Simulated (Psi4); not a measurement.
# SCAN/DZVP (ZORA, density fitting) run of [BGeH4]− (SMILES [BH2][GeH2-]), part 2 of 2

Psi4 1.11. The steps go on from the part before.

**3. A single-point energy at SCAN/DZVP (ZORA, density fitting, ddCOSMO tetrahydrofuran)**

bgeh4.in

```
memory 1.6 GB

molecule {
  -1 1
  B     -0.055110    -0.930570     0.059830
  Ge     0.436750     0.951420     0.350140
  H     -0.768420    -1.523630     0.825470
  H      0.678000    -1.694820    -0.510870
  H      0.696530     1.497810    -1.140470
  H     -0.987750     1.699790     0.415910
  symmetry c1
}

set {
  reference rks
  scf_type mem_df
  relativistic zora
  ddx true
  ddx_model cosmo
  ddx_solvent tetrahydrofuran
  ddx_radii_set uff
}

e_tot, wfn = energy("scan/DZVP", return_wfn=True)
print_variables()
```

Started as:

```bash
$ psi4 -n 1 bgeh4.in bgeh4.out
```

bgeh4.out:

```text
Psi4 1.11 release

Relativistic analytic gradients are not implemented yet, re-routing to finite differences.
  PCM or DDX continuum solvation does not make use of molecular symmetry: further calculations in C1 point group.

   => Loading Basis Set <=

    Name: DZVP
    Role: ORBITAL
    Keyword: BASIS

         ---------------------------------------------------------
                                   SCF
                              RKS Reference
                        1 Threads,   1525 MiB Core
         ---------------------------------------------------------

  ==> Geometry <==

    Molecular point group: c1
    Full point group: C1

    Geometry (in Angstrom), charge = -1, multiplicity = 1:

       Center              X                  Y                   Z               Mass
    ------------   -----------------  -----------------  -----------------  -----------------
         B           -0.406875939038    -1.605737946396    -0.233872295707    11.009305360000
         GE           0.084984060962     0.276252053604     0.056437704293    73.921177761000
         H           -1.120185939038    -2.198797946396     0.531767704293     1.007825032230
         H            0.326234060962    -2.369987946396    -0.804572295707     1.007825032230
         H            0.344764060962     0.822642053604    -1.434172295707     1.007825032230
         H           -1.339515939038     1.024622053604     0.122207704293     1.007825032230

  Running in c1 symmetry.

  Rotational constants: A =      2.45084  B =      0.32937  C =      0.31461 [cm^-1]
  Rotational constants: A =  73474.31668  B =   9874.35361  C =   9431.90394 [MHz]
  Nuclear repulsion =   83.590383792358452

  Charge       = -1
  Multiplicity = 1
  Electrons    = 42
  Nalpha       = 21
  Nbeta        = 21

  ==> Algorithm <==

  SCF Algorithm Type is MEM_DF.
  DIIS enabled.
  MOM disabled.
  Fractional occupation disabled.
  Guess Type is SAD.
  Energy threshold   = 1.00e-06
  Density threshold  = 1.00e-06
  Integral threshold = 1.00e-12

  ==> Primary Basis <==

  Basis Set: DZVP
    Blend: DZVP
    Number of shells: 25
    Number of basis functions: 49
    Number of Cartesian functions: 52
    Spherical Harmonics?: true
    Max angular momentum: 2

  ==> DFT Potential <==

   => LibXC <=

    Version 7.1.2

   => Composite Functional: SCAN <=

    Deriv               =              1
    GGA                 =           TRUE
    Meta                =           TRUE

    Exchange Hybrid     =          FALSE
    MP2 Hybrid          =          FALSE

   => Exchange Functionals <=

    1.0000   XC_MGGA_X_SCAN

   => Correlation Functionals <=

    1.0000   XC_MGGA_C_SCAN

   => LibXC Density Thresholds  <==

    XC_MGGA_C_SCAN:  1.00E-15
    XC_MGGA_X_SCAN:  1.00E-15

   => Molecular Quadrature <=

    Radial Scheme          =       TREUTLER
    Pruning Scheme         =           NONE
    Nuclear Scheme         =       TREUTLER

    Blocking Scheme        =         OCTREE
    BS radius alpha        =              1
    Pruning alpha          =              1
    Radial Points          =             75
    Spherical Points       =            302
    Total Points           =         131004
    Total Blocks           =           1045
    Max Points             =            256
    Max Functions          =             49
    Weights Tolerance      =       1.00E-15

   => Loading Basis Set <=

    Name: (DZVP AUX)
    Role: JKFIT
    Keyword: DF_BASIS_SCF

  +----------------------------------------------------------------+
  |                                                                |
  |                        888      888 Y8b    d8Y                 |
  |                        888      888  Y8b  d8Y                  |
  |                        888      888   Y8888Y                   |
  |                    .d88888  .d88888    Y88Y                    |
  |                   d88  888 d88  888    d88b                    |
  |                   888  888 888  888   d8888b                   |
  |                   Y88b 888 Y88b 888  d8Y  Y8b                  |
  |                     Y88888   Y88888 d8Y    Y8b                 |
  |                                                                |
  |                              |
  |                         Version: 0.7.0                         |
  |                                                                |
  +----------------------------------------------------------------+
    enable_fmm              = True
    eta                     = 0.1
    fmm_local_lmax          = 6
    fmm_multipole_lmax      = 9
    incore                  = False
    jacobi_n_diis           = 20
    lmax                    = 9
    logfile                 =
    maxiter                 = 100
    n_lebedev               = 302
    n_proc                  = 1
    shift                   = -1.0
    solvent_kappa           = 0.0
    solvent_epsilon         = 7.4257
    solvent_epsilon_optical = 1.971
    tol                     = 1e-08

    DDX numerical integration setup:

    dft_block_scheme     = ATOMIC
    dft_nuclear_scheme   = BECKE
    dft_pruning_scheme   = ROBUST
    dft_radial_points    = 35
    dft_radial_scheme    = BECKE
    dft_spherical_points = 110

    Cavity sphere setup (in Angstrom):

    Charge       X            Y            Z          Radius
    ------   ----------   ----------   ----------   ----------
      5.00    -0.406876    -1.605738    -0.233872     2.245650
     32.00     0.084984     0.276252     0.056438     2.354000
      1.00    -1.120186    -2.198798     0.531768     1.587300
      1.00     0.326234    -2.369988    -0.804572     1.587300
      1.00     0.344764     0.822642    -1.434172     1.587300
      1.00    -1.339516     1.024622     0.122208     1.587300

    Cavity sphere setup (in Bohr):

    Charge       X            Y            Z          Radius
    ------   ----------   ----------   ----------   ----------
      5.00    -0.768884    -3.034405    -0.441955     4.243663
     32.00     0.160597     0.522041     0.106652     4.448415
      1.00    -2.116845    -4.155126     1.004895     2.999562
      1.00     0.616493    -4.478628    -1.520421     2.999562
      1.00     0.651510     1.554568    -2.710193     2.999562
      1.00    -2.531318     1.936255     0.230939     2.999562

  ==> Integral Setup <==

  DFHelper Memory: AOs need 0.009 GiB; user supplied 0.719 GiB.
  SCF_SUBTYPE=INCORE selected. In-core MEM_DF algorithm will be used.
  Using in-core AOs.

  ==> MemDFJK: Density-Fitted J/K Matrices <==

    J tasked:                   Yes
    K tasked:                    No
    wK tasked:                   No
    Memory [MiB]:               736
    Algorithm:                 Core
    Schwarz Cutoff:           1E-12
    Mask sparsity (%):       0.0000
    Fitting Condition:        1E-10

   => Auxiliary Basis Set <=

  Basis Set: (DZVP AUX)
    Blend: DGAUSS-DZVP-MIX
    Number of shells: 109
    Number of basis functions: 413
    Number of Cartesian functions: 540
    Spherical Harmonics?: true
    Max angular momentum: 5

  Cached 100.0% of DFT collocation blocks in 0.398 [GiB].

 OEINTS: Using relativistic (ZORA) kinetic integrals.

        ____  ____  ___  ___
       /_  / / __ \/ _ \/ _ |
        / /_/ /_/ / , _/ __ |
       /___/\____/_/|_/_/ |_|
      ========================

  ==> ZORA Details <==
    Total number of grid points: 1447858
    Total number of batches: 9386
    Using 1 thread(s)

  Minimum eigenvalue in the overlap matrix is 9.5608634546E-03.
  Reciprocal condition number of the overlap matrix is 2.2378118573E-03.
    Using symmetric orthogonalization.

  ==> Pre-Iterations <==

  SCF Guess: Superposition of Atomic Densities via on-the-fly atomic UHF (no occupation information).

   -------------------------
    Irrep   Nso     Nmo
   -------------------------
     A         49      49
   -------------------------
    Total      49      49
   -------------------------

  ==> Iterations <==

                           Total Energy        Delta E     RMS |[F,P]|

   @DF-RKS iter SAD: -2131.31041428122853   -2.13131e+03   0.00000e+00
   @DF-RKS iter   1: -2134.24763788116434   -2.93722e+00   2.16137e-02 DIIS/ADIIS
   @DF-RKS iter   2: -2133.98275201742990    2.64886e-01   3.32650e-02 DIIS/ADIIS
   @DF-RKS iter   3: -2135.15630014574344   -1.17355e+00   2.63733e-03 DIIS/ADIIS
   @DF-RKS iter   4: -2135.15311926933509    3.18088e-03   2.82298e-03 DIIS/ADIIS
   @DF-RKS iter   5: -2135.17087809891837   -1.77588e-02   3.47502e-04 DIIS/ADIIS
   @DF-RKS iter   6: -2135.17115618086973   -2.78082e-04   7.38178e-05 DIIS
   @DF-RKS iter   7: -2135.17117043377220   -1.42529e-05   1.79023e-05 DIIS
   @DF-RKS iter   8: -2135.17117121163119   -7.77859e-07   3.42534e-06 DIIS
   @DF-RKS iter   9: -2135.17117124255083   -3.09196e-08   4.94785e-07 DIIS
  Energy and wave function converged.

  ==> Post-Iterations <==

   Electrons on quadrature grid:
      Ntotal   =   41.9999894563 ; deviation = -1.054e-05

    Orbital Energies [Eh]
    ---------------------

    Doubly Occupied:

       1A   -409.346017     2A    -51.189069     3A    -44.821880
       4A    -44.821295     5A    -44.820339     6A     -6.605493
       7A     -6.342482     8A     -4.357511     9A     -4.355496
      10A     -4.353749    11A     -1.054064    12A     -1.052953
      13A     -1.050840    14A     -1.050595    15A     -1.049360
      16A     -0.466407    17A     -0.383644    18A     -0.273302
      19A     -0.219512    20A     -0.213444    21A     -0.147338

    Virtual:

      22A     -0.037984    23A      0.072320    24A      0.077310
      25A      0.115148    26A      0.166256    27A      0.171896
      28A      0.185367    29A      0.185984    30A      0.251714
      31A      0.271257    32A      0.278230    33A      0.294818
      34A      0.353128    35A      0.415281    36A      0.467475
      37A      0.536836    38A      0.556307    39A      0.613365
      40A      0.732207    41A      0.847731    42A      0.880565
      43A      0.886986    44A      1.023808    45A      1.047383
      46A      1.084182    47A      1.203219    48A      1.366062
      49A      1.728912

    Final Occupation by Irrep:
              A
    DOCC [    21 ]
    NA   [    21 ]
    NB   [    21 ]

  @DF-RKS Final Energy: -2135.17117124255083

   => Energetics <=

    Nuclear Repulsion Energy =             83.5903837923584518
    One-Electron Energy =               -3136.0914564297386278
    Two-Electron Energy =                1002.1762409237389875
    DFT Exchange-Correlation Energy =     -84.7645748548306415
    Empirical Dispersion Energy =           0.0000000000000000
    VV10 Nonlocal Energy =                  0.0000000000000000
    DD Solvation Energy =                 -0.0817646740788033
    Total Energy =                      -2135.1711712425508267

Computation Completed

Properties will be evaluated at   0.000000,   0.000000,   0.000000 [a0]

Properties computed using the SCF density matrix

 Multipole Moments:

 ------------------------------------------------------------------------------------
     Multipole            Electronic (a.u.)      Nuclear  (a.u.)        Total (a.u.)
 ------------------------------------------------------------------------------------

 L = 1.  Multiply by 2.5417464519 to convert [e a0] to [Debye]
 Dipole X            :          2.2226584           -2.0854895            0.1371690
 Dipole Y            :          3.7706522           -3.6096524            0.1609997
 Dipole Z            :          1.9186727           -1.7916949            0.1269777
 Magnitude           :                                                    0.2466974

 ------------------------------------------------------------------------------------

	total time  =         12 seconds =       0.20 minutes

  Variable Map:
  ----------------------------------------------------------------------------
  "CURRENT ENERGY"              =>   -2135.171171242551
  "CURRENT REFERENCE ENERGY"    =>   -2135.171171242551
  "DD SOLVATION ENERGY"         =>      -0.081764674079
  "DFT FUNCTIONAL TOTAL ENERGY" =>   -2135.089406568472
  "DFT TOTAL ENERGY"            =>   -2135.089406568472
  "DFT VV10 ENERGY"             =>       0.000000000000
  "DFT XC ENERGY"               =>     -84.764574854831
  "GRID ELECTRONS ALPHA"        =>      20.999994728168
  "GRID ELECTRONS BETA"         =>      20.999994728168
  "GRID ELECTRONS TOTAL"        =>      41.999989456337
  "NUCLEAR REPULSION ENERGY"    =>      83.590383792358
  "ONE-ELECTRON ENERGY"         =>   -3136.091456429739
  "PCM POLARIZATION ENERGY"     =>       0.000000000000
  "PE ENERGY"                   =>       0.000000000000
  "SCF ITERATION ENERGY"        =>   -2135.171171242551
  "SCF ITERATIONS"              =>       9.000000000000
  "SCF TOTAL ENERGY"            =>   -2135.171171242551
  "TWO-ELECTRON ENERGY"         =>    1002.176240923739
  "XC GRID RADIAL POINTS"       =>      75.000000000000
  "XC GRID SPHERICAL POINTS"    =>     302.000000000000
  "XC GRID TOTAL POINTS"        =>  131004.000000000000

  Array Variable Map:
  ----------------------------------------------------------------------------
  "CURRENT DIPOLE"              =>       0.137168965780 ... 0.126977737791 1 by 3
  "SCF DIPOLE"                  =>       0.137168965780 ... 0.126977737791 1 by 3
  "SCF TOTAL ENERGIES"          =>   -2131.310414281229 ... -2135.171171242551 1 by 10

    Psi4 run time: 0:00:12.37
```

Run time: 14 s. Hardware: 1 thread of INTEL XEON PLATINUM 8581C at 2.30GHz (Emerald Rapids), shared host; peak memory 0.83 GiB.

**4. Outcome**

What follows sums up all 2 parts.

Level: SCAN/DZVP (ZORA, density fitting).

```
                                                        quantity           value
                                         gas phase: total energy  -2135.09013 Eh
                                          gas phase: HOMO energy         0.45 eV
                                          gas phase: LUMO energy         3.21 eV
gas phase: HOMO–LUMO gap (to an unbound level, set by the basis)         2.76 eV
                          ddCOSMO, tetrahydrofuran: total energy  -2135.17117 Eh
                           ddCOSMO, tetrahydrofuran: HOMO energy        -4.01 eV
                           ddCOSMO, tetrahydrofuran: LUMO energy        -1.03 eV
                         ddCOSMO, tetrahydrofuran: HOMO–LUMO gap         2.98 eV
            ddCOSMO, tetrahydrofuran: solvent term in the energy   -214.7 kJ/mol
                energy change from gas to solvent at fixed shape       -2.205 eV
```

In words: The solvent model (ddCOSMO, tetrahydrofuran) lowers the energy by 2.21 eV (−51 kcal/mol) at the same shape. It holds the electrostatic part alone, without cavity or dispersion terms. The HOMO (gas phase) lies at positive energy, 0.45 eV, as semi-local functionals often give for anions; only total energies tell whether the electron is bound.
